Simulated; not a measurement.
# C7H6: levels of theory

The task, for C7H6: compare levels of theory; the runs are relaxing the atoms, harmonic vibrations and batch of species.

Method: DFT B3LYP+D3(BJ), Gaussian basis def2-TZVP, and further levels as typed in the inputs.

**1. The system as given**

Bond lengths: C1–C2 1.200 Å, C2–C3 1.414 Å, C3–C4 1.341 Å, C4–C5 1.441 Å, C5–C6 1.341 Å, C3–C7 1.504 Å, C6–C7 1.504 Å, C1–H8 1.065 Å, C4–H9 1.080 Å, C5–H10 1.080 Å, C6–H11 1.079 Å, C7–H12 1.094 Å, C7–H13 1.094 Å. Angles (14 of 20 angles, heavy atoms first): C1–C2–C3 179.9°, C2–C3–C4 124.9°, C2–C3–C7 125.4°, C4–C3–C7 109.7°, C3–C4–C5 109.4°, C4–C5–C6 109.4°, C5–C6–C7 109.7°, C3–C7–C6 101.7°, C2–C1–H8 179.9°, C3–C4–H9 126.5°, C5–C4–H9 124.0°, C4–C5–H10 124.2°, C6–C5–H10 126.4°, C5–C6–H11 125.7°.

As a file:

```xyz
13

C     3.0892    0.1309   -0.2544
C     1.8964    0.1056   -0.1227
C     0.4915    0.0741    0.0304
C    -0.1915    0.7220    0.9860
C    -1.5999    0.4584    0.8310
C    -1.7886   -0.3524   -0.2203
C    -0.4632   -0.6864   -0.8478
H     4.1478    0.1546   -0.3696
H     0.2245    1.3484    1.7606
H    -2.3672    0.8623    1.4740
H    -2.7417   -0.7168   -0.5724
H    -0.2743   -1.7637   -0.8105
H    -0.4231   -0.3369   -1.8842
```

**2. Relaxing the atoms: C7H6**

input.yaml reads:

```yaml
relax:
  f_tol: 0.001
  max_steps: 200
crystal:
  periodic: [false, false, false]
  atoms:
    - { symbol: C, position_ang: [3.089239, 0.130901, -0.254379] }
    - { symbol: C, position_ang: [1.896419, 0.105561, -0.122669] }
    - { symbol: C, position_ang: [0.491489, 0.074131, 0.030361] }
    - { symbol: C, position_ang: [-0.191461, 0.722001, 0.985971] }
    - { symbol: C, position_ang: [-1.599901, 0.458391, 0.830951] }
    - { symbol: C, position_ang: [-1.788591, -0.352399, -0.220299] }
    - { symbol: C, position_ang: [-0.463171, -0.686359, -0.847849] }
    - { symbol: H, position_ang: [4.147769, 0.154621, -0.369609] }
    - { symbol: H, position_ang: [0.224479, 1.348361, 1.760641] }
    - { symbol: H, position_ang: [-2.367221, 0.862261, 1.474031] }
    - { symbol: H, position_ang: [-2.741651, -0.716839, -0.572439] }
    - { symbol: H, position_ang: [-0.274261, -1.763749, -0.810469] }
    - { symbol: H, position_ang: [-0.423141, -0.336879, -1.884239] }
basis:
  gaussian: { orbitals: def2-TZVP }
hamiltonian:
  xc: { name: B3LYP }
  dispersion: d3bj
```

The run is started by

```sh
$ dft run input.yaml --threads 4 --pin off --max-ram 12288MiB --backend cpu --events-out ev --progress --plain --runs-dir out
```

Log:

```text
Warning: RAYON_NUM_THREADS=4 ignored (pool sized by the plan → 4); use --threads N
The last accepted step is kept in <dir> (removed where the run ends without a failure and the disk answers)
Engine: dft, x86_64-unknown-linux-gnu
Functional definition: B3LYP
  parameter a0 = 0.2
  parameter ax = 0.72
  parameter ac = 0.81
  exchange = (1 - a0 - ax)*slater_x + ax*b88_x + a0*exact_x
  correlation = (1 - ac)*vwn_rpa_c + ac*lyp_c
1524 factors; their error is unknown
mean field evaluation 1: about -7344.0071 eV, gradient 7.2e1 eV
mean field evaluation 2: about -7336.7290 eV, gradient 8.9e1 eV
mean field evaluation 4: about -7356.4795 eV, gradient 1.1e1 eV
mean field evaluation 8: about -7356.7784 eV, gradient 3.8e-1 eV
mean field evaluation 16: about -7356.7617 eV, gradient 1.1e-2 eV
mean field -7356.76173329 eV, -270.3560071062 hartree, gradient 3.2e-5 eV, S^2 0.000000; 0 other end points of the search recorded, 0 dependent functions left out
the calculation of the forces begins
reference -7356.76202644 eV, -270.3560178793 hartree; 24, 24 occupied and 229, 229 virtual orbitals, 1524 factors
relax step   1: F+E_penalty+E_count = -7357.31429725 eV  Δ(F+E_penalty+E_count) = +0.000e0 eV  max|allowed force component| = 1.062e0 eV/Å  Δτ_max = 0.0000 Å  (34 SCF iters, accepted)
these checks for a lower state are left out or cut short: starts, cluster_reference, orbital_swaps, neighbouring_geometries, increment
1524 factors; their error is unknown
mean field -7356.79138988 eV, -270.3570969659 hartree, gradient 1.2e-5 eV, S^2 0.000000; 0 other end points of the search recorded, 0 dependent functions left out
the calculation of the forces begins
reference -7356.79168341 eV, -270.3571077529 hartree; 24, 24 occupied and 229, 229 virtual orbitals, 1524 factors
relax step   2: F+E_penalty+E_count = -7357.34347535 eV  Δ(F+E_penalty+E_count) = -2.918e-2 eV  max|allowed force component| = 3.853e-1 eV/Å  Δτ_max = 0.0316 Å  (36 SCF iters, accepted)
these checks for a lower state are left out or cut short: starts, cluster_reference, orbital_swaps, neighbouring_geometries, increment
1524 factors; their error is unknown
mean field evaluation 32: about -7356.7972 eV, gradient 5.1e-4 eV
mean field -7356.79723383 eV, -270.3573117271 hartree, gradient 1.2e-5 eV, S^2 0.000000; 0 other end points of the search recorded, 0 dependent functions left out
the calculation of the forces begins
reference -7356.79752734 eV, -270.3573225134 hartree; 24, 24 occupied and 229, 229 virtual orbitals, 1524 factors
relax step   3: F+E_penalty+E_count = -7357.34942808 eV  Δ(F+E_penalty+E_count) = -5.953e-3 eV  max|allowed force component| = 5.888e-2 eV/Å  Δτ_max = 0.0359 Å  (36 SCF iters, accepted)
these checks for a lower state are left out or cut short: starts, cluster_reference, orbital_swaps, neighbouring_geometries, increment
1524 factors; their error is unknown
mean field -7356.79771341 eV, -270.3573293514 hartree, gradient 1.2e-5 eV, S^2 0.000000; 0 other end points of the search recorded, 0 dependent functions left out
the calculation of the forces begins
reference -7356.79800697 eV, -270.3573401395 hartree; 24, 24 occupied and 229, 229 virtual orbitals, 1524 factors
relax step   4: F+E_penalty+E_count = -7357.34994485 eV  Δ(F+E_penalty+E_count) = -5.168e-4 eV  max|allowed force component| = 2.493e-2 eV/Å  Δτ_max = 0.0179 Å  (35 SCF iters, accepted)
these checks for a lower state are left out or cut short: starts, cluster_reference, orbital_swaps, neighbouring_geometries, increment
1524 factors; their error is unknown
mean field -7356.79784116 eV, -270.3573340460 hartree, gradient 1.2e-5 eV, S^2 0.000000; 0 other end points of the search recorded, 0 dependent functions left out
the calculation of the forces begins
reference -7356.79813473 eV, -270.3573448343 hartree; 24, 24 occupied and 229, 229 virtual orbitals, 1524 factors
relax step   5: F+E_penalty+E_count = -7357.35024154 eV  Δ(F+E_penalty+E_count) = -2.967e-4 eV  max|allowed force component| = 3.015e-2 eV/Å  Δτ_max = 0.0179 Å  (35 SCF iters, accepted)
these checks for a lower state are left out or cut short: starts, cluster_reference, orbital_swaps, neighbouring_geometries, increment
1524 factors; their error is unknown
mean field -7356.79785600 eV, -270.3573345915 hartree, gradient 1.2e-5 eV, S^2 0.000000; 0 other end points of the search recorded, 0 dependent functions left out
the calculation of the forces begins
reference -7356.79814954 eV, -270.3573453786 hartree; 24, 24 occupied and 229, 229 virtual orbitals, 1524 factors
relax step   6: F+E_penalty+E_count = -7357.35027804 eV  Δ(F+E_penalty+E_count) = -3.650e-5 eV  max|allowed force component| = 1.331e-2 eV/Å  Δτ_max = 0.0027 Å  (37 SCF iters, accepted)
these checks for a lower state are left out or cut short: starts, cluster_reference, orbital_swaps, neighbouring_geometries, increment
1524 factors; their error is unknown
mean field -7356.79789485 eV, -270.3573360189 hartree, gradient 1.2e-5 eV, S^2 0.000000; 0 other end points of the search recorded, 0 dependent functions left out
the calculation of the forces begins
reference -7356.79818838 eV, -270.3573468062 hartree; 24, 24 occupied and 229, 229 virtual orbitals, 1524 factors
relax step   7: F+E_penalty+E_count = -7357.35030793 eV  Δ(F+E_penalty+E_count) = -2.988e-5 eV  max|allowed force component| = 4.188e-3 eV/Å  Δτ_max = 0.0020 Å  (37 SCF iters, accepted)
these checks for a lower state are left out or cut short: starts, cluster_reference, orbital_swaps, neighbouring_geometries, increment
1524 factors; their error is unknown
mean field evaluation 64: about -7356.8069 eV, gradient 6.7e-1 eV
mean field -7356.79789611 eV, -270.3573360653 hartree, gradient 1.2e-5 eV, S^2 0.000000; 0 other end points of the search recorded, 0 dependent functions left out
the calculation of the forces begins
reference -7356.79818964 eV, -270.3573468524 hartree; 24, 24 occupied and 229, 229 virtual orbitals, 1524 factors
relax step   8: F+E_penalty+E_count = -7357.35030876 eV  Δ(F+E_penalty+E_count) = -8.290e-7 eV  max|allowed force component| = 9.236e-4 eV/Å  Δτ_max = 0.0004 Å  (38 SCF iters, accepted)
1524 factors; their error is unknown
mean field evaluation 96: about -7356.7979 eV, gradient 3.2e-5 eV
mean field -7356.79789611 eV, -270.3573360653 hartree, gradient 1.2e-5 eV, S^2 0.000000; 1 other end points of the search recorded, 0 dependent functions left out
the calculation of the forces begins
reference -7356.79818964 eV, -270.3573468524 hartree; 24, 24 occupied and 229, 229 virtual orbitals, 1524 factors
Total energy: -7357.35060229 eV, -270.3776476427 hartree
Atom 0 at     3.090562     0.098402    -0.297749 Å, force     0.000009     0.000017    -0.000092 eV/Å
Atom 1 at     1.899898     0.112219    -0.114317 Å, force    -0.000186    -0.000152     0.000145 eV/Å
Atom 2 at     0.503977     0.103843     0.068150 Å, force     0.000775    -0.000183    -0.000795 eV/Å
Atom 3 at    -0.216916     0.745316     1.020499 Å, force    -0.000924     0.000065     0.000602 eV/Å
Atom 4 at    -1.631733     0.458620     0.835672 Å, force    -0.000148     0.000533    -0.000076 eV/Å
Atom 5 at    -1.790416    -0.355381    -0.224054 Å, force    -0.000285    -0.000423     0.000281 eV/Å
Atom 6 at    -0.450479    -0.662263    -0.817603 Å, force     0.000770     0.000089     0.000196 eV/Å
Atom 7 at     4.141244     0.092913    -0.450743 Å, force     0.000062     0.000047     0.000064 eV/Å
Atom 8 at     0.194875     1.372668     1.797156 Å, force    -0.000021    -0.000033    -0.000279 eV/Å
Atom 9 at    -2.419478     0.849067     1.463587 Å, force     0.000093    -0.000107     0.000317 eV/Å
Atom 10 at    -2.722049    -0.741974    -0.608413 Å, force    -0.000066     0.000342    -0.000045 eV/Å
Atom 11 at    -0.226959    -1.734491    -0.810999 Å, force    -0.000001    -0.000452     0.000119 eV/Å
Atom 12 at    -0.372529    -0.338935    -1.861182 Å, force    -0.000077     0.000256    -0.000438 eV/Å
Dipole moment:    -0.163543    -0.054687    -0.049981 e Å
```

It took 23 s on 4 threads of Intel Xeon 6975P-C (Granite Rapids), shared host; peak memory 0.83 GiB.

Relaxation path:

| step | E - E(step 1) (eV) | largest force component (eV/Å) |
| --- | --- | --- |
| 1 | 0.0000 | 1.0623 |
| 2 | -0.0292 | 0.3853 |
| 3 | -0.0351 | 0.0589 |
| 4 | -0.0356 | 0.0249 |
| 5 | -0.0359 | 0.0301 |
| 6 | -0.0360 | 0.0133 |
| 7 | -0.0360 | 0.0042 |
| 8 | -0.0360 | 0.0009 |

Step 1 is the start.

Before: Bond lengths: C1–C2 1.200 Å, C2–C3 1.414 Å, C3–C4 1.341 Å, C4–C5 1.441 Å, C5–C6 1.341 Å, C3–C7 1.504 Å, C6–C7 1.504 Å, C1–H8 1.065 Å, C4–H9 1.080 Å, C5–H10 1.080 Å, C6–H11 1.079 Å, C7–H12 1.094 Å, C7–H13 1.094 Å. Angles (14 of 20 angles, heavy atoms first): C1–C2–C3 179.9°, C2–C3–C4 124.9°, C2–C3–C7 125.4°, C4–C3–C7 109.7°, C3–C4–C5 109.4°, C4–C5–C6 109.4°, C5–C6–C7 109.7°, C3–C7–C6 101.7°, C2–C1–H8 179.9°, C3–C4–H9 126.5°, C5–C4–H9 124.0°, C4–C5–H10 124.2°, C6–C5–H10 126.4°, C5–C6–H11 125.7°.

After: Bond lengths: C1–C2 1.205 Å, C2–C3 1.408 Å, C3–C4 1.356 Å, C4–C5 1.455 Å, C5–C6 1.346 Å, C3–C7 1.511 Å, C6–C7 1.497 Å, C1–H8 1.062 Å, C4–H9 1.080 Å, C5–H10 1.080 Å, C6–H11 1.079 Å, C7–H12 1.095 Å, C7–H13 1.095 Å. Angles (14 of 20 angles, heavy atoms first): C1–C2–C3 178.4°, C2–C3–C4 128.0°, C2–C3–C7 123.6°, C4–C3–C7 108.4°, C3–C4–C5 109.5°, C4–C5–C6 109.5°, C5–C6–C7 109.3°, C3–C7–C6 103.2°, C2–C1–H8 179.4°, C3–C4–H9 125.3°, C5–C4–H9 125.2°, C4–C5–H10 124.3°, C6–C5–H10 126.2°, C5–C6–H11 126.8°.

**3. Harmonic vibrations**

It takes the final geometry of step 2.

input.yaml reads:

```yaml
crystal:
  periodic: [false, false, false]
  atoms:
    - { symbol: C, position_ang: [3.09056214, 0.09840171, -0.29774928] }
    - { symbol: C, position_ang: [1.89989828, 0.11221871, -0.11431735] }
    - { symbol: C, position_ang: [0.50397718, 0.10384309, 0.06815039] }
    - { symbol: C, position_ang: [-0.21691602, 0.74531581, 1.02049909] }
    - { symbol: C, position_ang: [-1.63173275, 0.45861971, 0.83567216] }
    - { symbol: C, position_ang: [-1.79041634, -0.35538057, -0.22405421] }
    - { symbol: C, position_ang: [-0.45047909, -0.66226332, -0.81760309] }
    - { symbol: H, position_ang: [4.14124423, 0.09291298, -0.45074331] }
    - { symbol: H, position_ang: [0.19487488, 1.37266847, 1.79715623] }
    - { symbol: H, position_ang: [-2.41947814, 0.84906704, 1.46358663] }
    - { symbol: H, position_ang: [-2.72204927, -0.74197428, -0.60841334] }
    - { symbol: H, position_ang: [-0.22695873, -1.73449089, -0.81099916] }
    - { symbol: H, position_ang: [-0.37252937, -0.33893546, -1.86118176] }
basis:
  gaussian: { orbitals: def2-TZVP }
hamiltonian:
  xc: { name: B3LYP }
  dispersion: d3bj
phonons: {}
```

The run is started by

```sh
$ dft run input.yaml --threads 4 --pin off --max-ram 12288MiB --backend cpu --events-out ev --progress --plain --runs-dir out
```

Log (excerpt; [...] marks lines left out):

```text
Warning: RAYON_NUM_THREADS=4 ignored (pool sized by the plan → 4); use --threads N
[...]
Functional definition: B3LYP
[...]
1524 factors; their error is unknown
[...]
mean field -7356.79791749 eV, -270.3573368511 hartree, gradient 3.4e-5 eV, S^2 0.000000; 0 other end points of the search recorded, 0 dependent functions left out
[...]
reference -7356.79821140 eV, -270.3573476519 hartree; 24, 24 occupied and 229, 229 virtual orbitals, 1524 factors
[...]
reference -7356.79803363 eV, -270.3573411189 hartree; 24, 24 occupied and 229, 229 virtual orbitals, 1524 factors
[...]
1524 factors; their error is unknown
mean field -7356.79774529 eV, -270.3573305229 hartree, gradient 2.7e-6 eV, S^2 0.000000; 0 other end points of the search recorded, 0 dependent functions left out
[...]
reference -7356.79803924 eV, -270.3573413252 hartree; 24, 24 occupied and 229, 229 virtual orbitals, 1524 factors
[...]
1524 factors; their error is unknown
[...]
```

**4. The output, continued: n-vib**

The log, continued (excerpt; [...] marks lines left out):

```text
mean field -7356.79773497 eV, -270.3573301436 hartree, gradient 2.7e-6 eV, S^2 0.000000; 0 other end points of the search recorded, 0 dependent functions left out
[...]
reference -7356.79802891 eV, -270.3573409458 hartree; 24, 24 occupied and 229, 229 virtual orbitals, 1524 factors
[...]
1524 factors; their error is unknown
[...]
reference -7356.79817911 eV, -270.3573464652 hartree; 24, 24 occupied and 229, 229 virtual orbitals, 1524 factors
[...]
1524 factors; their error is unknown
mean field -7356.79782602 eV, -270.3573334894 hartree, gradient 2.7e-6 eV, S^2 0.000000; 0 other end points of the search recorded, 0 dependent functions left out
[...]
reference -7356.79811989 eV, -270.3573442890 hartree; 24, 24 occupied and 229, 229 virtual orbitals, 1524 factors
```

**5. The log goes on: n-vib**

The log, continued (excerpt; [...] marks lines left out):

```text
[...]
1524 factors; their error is unknown
mean field -7356.79782630 eV, -270.3573335000 hartree, gradient 2.7e-6 eV, S^2 0.000000; 0 other end points of the search recorded, 0 dependent functions left out
[...]
reference -7356.79812013 eV, -270.3573442981 hartree; 24, 24 occupied and 229, 229 virtual orbitals, 1524 factors
[...]
1524 factors; their error is unknown
[...]
Atom 12 at    -0.372529    -0.338935    -1.861182 Å, force    -0.000094     0.000250    -0.000448 eV/Å
Dipole moment:    -0.163544    -0.054685    -0.049979 e Å
Vibrations: 156.01 166.09 341.41 483.75 527.67 539.81 557.87 611.87 677.13 694.68 827.28 893.28 902.49 917.63 953.09 965.49 1022.24 1125.84 1130.28 1184.71 1266.68 1301.12 1388.70 1411.34 1543.22 1630.96 2194.65 3031.25 3055.73 3204.97 3221.04 3232.02 3473.87 cm⁻¹, zero-point energy 2.766967 eV
```

Run time: 2.5 min. Hardware: 4 threads of Intel Xeon 6975P-C (Granite Rapids), shared host; peak memory 0.87 GiB.

Harmonic frequencies from the force constants, with rigid motions projected out (i: imaginary):

```
mode  cm⁻¹
   1   156
   2   166
   3   341
   4   484
   5   528
   6   540
   7   558
   8   612
   9   677
  10   695
  11   828
  12   894
  13   903
  14   918
  15   953
  16   966
  17  1023
  18  1126
  19  1130
  20  1185
  21  1267
  22  1302
  23  1389
  24  1412
  25  1544
  26  1632
  27  2196
  28  3032
  29  3056
  30  3205
  31  3221
  32  3232
  33  3474
```

**6. Relaxing the atoms: unrestricted B3LYP+D3(BJ), Gaussian basis def2-TZVP, charge +1**

It takes the final geometry of step 2: atoms are rattled by 0.01 Å.

input.yaml reads:

```yaml
relax:
  f_tol: 0.001
  max_steps: 200
crystal:
  periodic: [false, false, false]
  atoms:
    - { symbol: C, position_ang: [3.10844842, 0.1027668, -0.2967843] }
    - { symbol: C, position_ang: [1.88126335, 0.10944483, -0.11786494] }
    - { symbol: C, position_ang: [0.50314976, 0.09757308, 0.06771221] }
    - { symbol: C, position_ang: [-0.2216882, 0.73217716, 1.02934531] }
    - { symbol: C, position_ang: [-1.62291956, 0.47571544, 0.8361725] }
    - { symbol: C, position_ang: [-1.79446312, -0.36083416, -0.23951898] }
    - { symbol: C, position_ang: [-0.44065542, -0.67327399, -0.82945356] }
    - { symbol: H, position_ang: [4.13918773, 0.10777446, -0.44837615] }
    - { symbol: H, position_ang: [0.18463703, 1.36553854, 1.80340868] }
    - { symbol: H, position_ang: [-2.42108327, 0.84137868, 1.46128632] }
    - { symbol: H, position_ang: [-2.71459871, -0.72221317, -0.62085457] }
    - { symbol: H, position_ang: [-0.2332229, -1.74252855, -0.83519] }
    - { symbol: H, position_ang: [-0.38176729, -0.34917422, -1.84994198] }
magnetization:
  spin_polarized: true
  initial_magnetization: 1
total_charge: 1
basis:
  gaussian: { orbitals: def2-TZVP }
hamiltonian:
  xc: { name: B3LYP }
  dispersion: d3bj
```

The run is started by

```sh
$ dft run input.yaml --threads 4 --pin off --max-ram 12288MiB --backend cpu --events-out ev --progress --plain --runs-dir out
```

Log (excerpt; [...] marks lines left out):

```text
Warning: RAYON_NUM_THREADS=4 ignored (pool sized by the plan → 4); use --threads N
[...]
Functional definition: B3LYP
[...]
1524 factors; their error is unknown
[...]
mean field -7348.77865424 eV, -270.0626343623 hartree, gradient 7.2e-5 eV, S^2 0.770350; 0 other end points of the search recorded, 0 dependent functions left out
[...]
reference -7348.77893834 eV, -270.0626448026 hartree; 24, 23 occupied and 229, 230 virtual orbitals, 1524 factors
[...]
Atom 8 at     0.204834     1.363118     1.795042 Å, force     0.000122     0.000120     0.000052 eV/Å
Atom 9 at    -2.389711     0.861208     1.482354 Å, force    -0.000020     0.000062     0.000021 eV/Å
Atom 10 at    -2.715122    -0.729771    -0.602745 Å, force    -0.000033     0.000114    -0.000075 eV/Å
Atom 11 at    -0.250297    -1.756498    -0.854157 Å, force     0.000200    -0.000087    -0.000031 eV/Å
Atom 12 at    -0.394528    -0.361053    -1.896038 Å, force    -0.000343    -0.000170    -0.000061 eV/Å
Dipole moment:    -0.045383    -0.034941    -0.040399 e Å
```

Run time: 41 s. Hardware: 4 threads of Intel Xeon 6975P-C (Granite Rapids), shared host; peak memory 0.94 GiB.

The steps of the relaxation:

```
step  E - E(step 1) (eV)  largest force component (eV/Å)
   1              0.0000                          3.5049
   2             -0.1281                          0.8324
   3             -0.1443                          0.4376
   4             -0.1497                          0.1222
   5             -0.1503                          0.0222
   6             -0.1505                          0.0227
   7             -0.1505                          0.0129
   8             -0.1506                          0.0031
   9             -0.1506                          0.0007
```

Step 1 is the start.

Before: Bond lengths: C1–C2 1.240 Å, C2–C3 1.391 Å, C3–C4 1.361 Å, C4–C5 1.438 Å, C5–C6 1.373 Å, C3–C7 1.513 Å, C6–C7 1.509 Å, C1–H8 1.042 Å, C4–H9 1.080 Å, C5–H10 1.078 Å, C6–H11 1.060 Å, C7–H12 1.089 Å, C7–H13 1.072 Å. Angles (14 of 20 angles, heavy atoms first): C1–C2–C3 179.0°, C2–C3–C4 128.2°, C2–C3–C7 122.9°, C4–C3–C7 108.9°, C3–C4–C5 109.9°, C4–C5–C6 109.6°, C5–C6–C7 108.7°, C3–C7–C6 102.8°, C2–C1–H8 179.4°, C3–C4–H9 125.4°, C5–C4–H9 124.6°, C4–C5–H10 125.7°, C6–C5–H10 124.6°, C5–C6–H11 126.7°.

After: Bond lengths: C1–C2 1.214 Å, C2–C3 1.375 Å, C3–C4 1.406 Å, C4–C5 1.405 Å, C5–C6 1.383 Å, C3–C7 1.505 Å, C6–C7 1.485 Å, C1–H8 1.068 Å, C4–H9 1.080 Å, C5–H10 1.080 Å, C6–H11 1.081 Å, C7–H12 1.096 Å, C7–H13 1.096 Å. Angles (14 of 20 angles, heavy atoms first): C1–C2–C3 179.3°, C2–C3–C4 126.1°, C2–C3–C7 125.3°, C4–C3–C7 108.5°, C3–C4–C5 109.5°, C4–C5–C6 109.2°, C5–C6–C7 110.4°, C3–C7–C6 102.4°, C2–C1–H8 179.7°, C3–C4–H9 124.5°, C5–C4–H9 126.0°, C4–C5–H10 125.1°, C6–C5–H10 125.6°, C5–C6–H11 125.7°.

(Part 1 of 2 ends here.)
